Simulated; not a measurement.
A first try at an atomisation energy of C₂H₇ClGe, SMILES ClC[CH2][GeH3], using the Python package of the program (0.2.0).

`c2h7clge.xyz`
```text
11

Cl   -1.92200   -0.09370   -1.39360
C    -0.91770    0.99650   -0.42170
C     0.47550    0.45030   -0.37320
Ge    0.67160   -1.16970    0.71020
H    -0.89280    1.99990   -0.90440
H    -1.33540    1.11120    0.60100
H     1.19970    1.20840    0.11100
H     0.92010    0.25420   -1.39030
H     0.07740   -0.86760    2.18430
H     2.07060   -1.66130    0.81520
H    -0.28170   -2.28500    0.08220
```

The script, `tae_c2h7clge.py`:
```python
"""Energy to split C2H7ClGe into its atoms."""

from collections import Counter
from dataclasses import dataclass
import logging
import sys

import dft

logging.basicConfig(stream=sys.stdout, format="%(levelname)s %(message)s")
logger = logging.getLogger("run")
logger.setLevel(logging.INFO)


@dataclass(frozen=True)
class Options:
    basis: str = "def2-SVPX"
    functional: str = "B3LYP"


opts = Options()


def energy(molecule, charge=0, unpaired=0):
    calc = (
        molecule.calculation()
        .basis(gaussian=opts.basis)
        .functional(opts.functional)
    )
    if charge:
        calc = calc.charge(charge)
    if unpaired:
        calc = calc.spin("collinear", total=unpaired)
    return calc.run(threads=1, backend="cpu").report["free_energy_ev"]


def main() -> None:
    mol = dft.Crystal.molecule_from_extxyz("c2h7clge.xyz")

    # Hund ground states
    unpaired = {"Cl": 1, "C": 2, "Ge": 2, "H": 1}
    counts = Counter(site.symbol for site in mol.cartesian_sites)
    atom_energy = {s: energy(dft.Crystal.molecule().atom(s, (0, 0, 0)), 0, unpaired[s]) for s in counts}
    whole = energy(mol, 0, 0)
    for s, e in atom_energy.items():
        logger.info(f"{s:2s} x{counts[s]}  {e:14.5f} eV")
    logger.info(f"C2H7ClGe: {whole:.5f} eV")
    split = sum(counts[s] * e for s, e in atom_energy.items()) - whole
    logger.info(f"atomisation energy (no zero-point term): {split:.3f} eV, {split / sum(counts.values()):.3f} eV an atom")


if __name__ == "__main__":
    main()
```

Output of `python tae_c2h7clge.py`:
```text
Traceback (most recent call last):
  File "tae_c2h7clge.py", line 53, in <module>
    main()
    ~~~~^^
  File "tae_c2h7clge.py", line 43, in main
    atom_energy = {s: energy(dft.Crystal.molecule().atom(s, (0, 0, 0)), 0, unpaired[s]) for s in counts}
                      ~~~~~~^^^^^^^^^^^^^^^^^^^^^^^^^^^^^^^^^^^^^^^^^^^^^^^^^^^^^^^^^^^^^^
  File "tae_c2h7clge.py", line 34, in energy
    return calc.run(threads=1, backend="cpu").report["free_energy_ev"]
           ~~~~~~~~^^^^^^^^^^^^^^^^^^^^^^^^^^
  ...
dft.GaussianBasisError: pseudopotentials/gaussian/def2-svpx.bse can't be read: No such file or directory (os error 2)
```
(Library frames cut from the traceback.)

Why does it end like this?

The fault: the library has no basis set of that name. The change:

```diff
--- before
+++ after
@@ -16,3 +16,3 @@
 class Options:
-    basis: str = "def2-SVPX"
+    basis: str = "def2-SVP"
     functional: str = "B3LYP"
```

With that change:

```console
$ python tae_c2h7clge.py
INFO Cl x1    -12517.40107 eV
INFO C  x2     -1028.97301 eV
INFO Ge x1    -56509.99329 eV
INFO H  x7       -13.63995 eV
INFO C2H7ClGe: -71217.78771 eV
INFO atomisation energy (no zero-point term): 36.968 eV, 3.361 eV an atom
```

What to keep in mind:
- Total energies depend on the basis set; only differences at equal settings carry meaning.
- The geometry is a force-field or estimated start, not a minimum of this method, and the basis set is short of its limit. All parts are taken at fixed geometry, without zero-point energy.
- b3lyp holds the VWN-RPA fit, as in Gaussian; the form of ORCA and Turbomole is b3lyp5.
- Wall time of the script: 7.3 s on 1 thread of Arm Neoverse V1, on a shared host, peak memory 0.31 GiB.
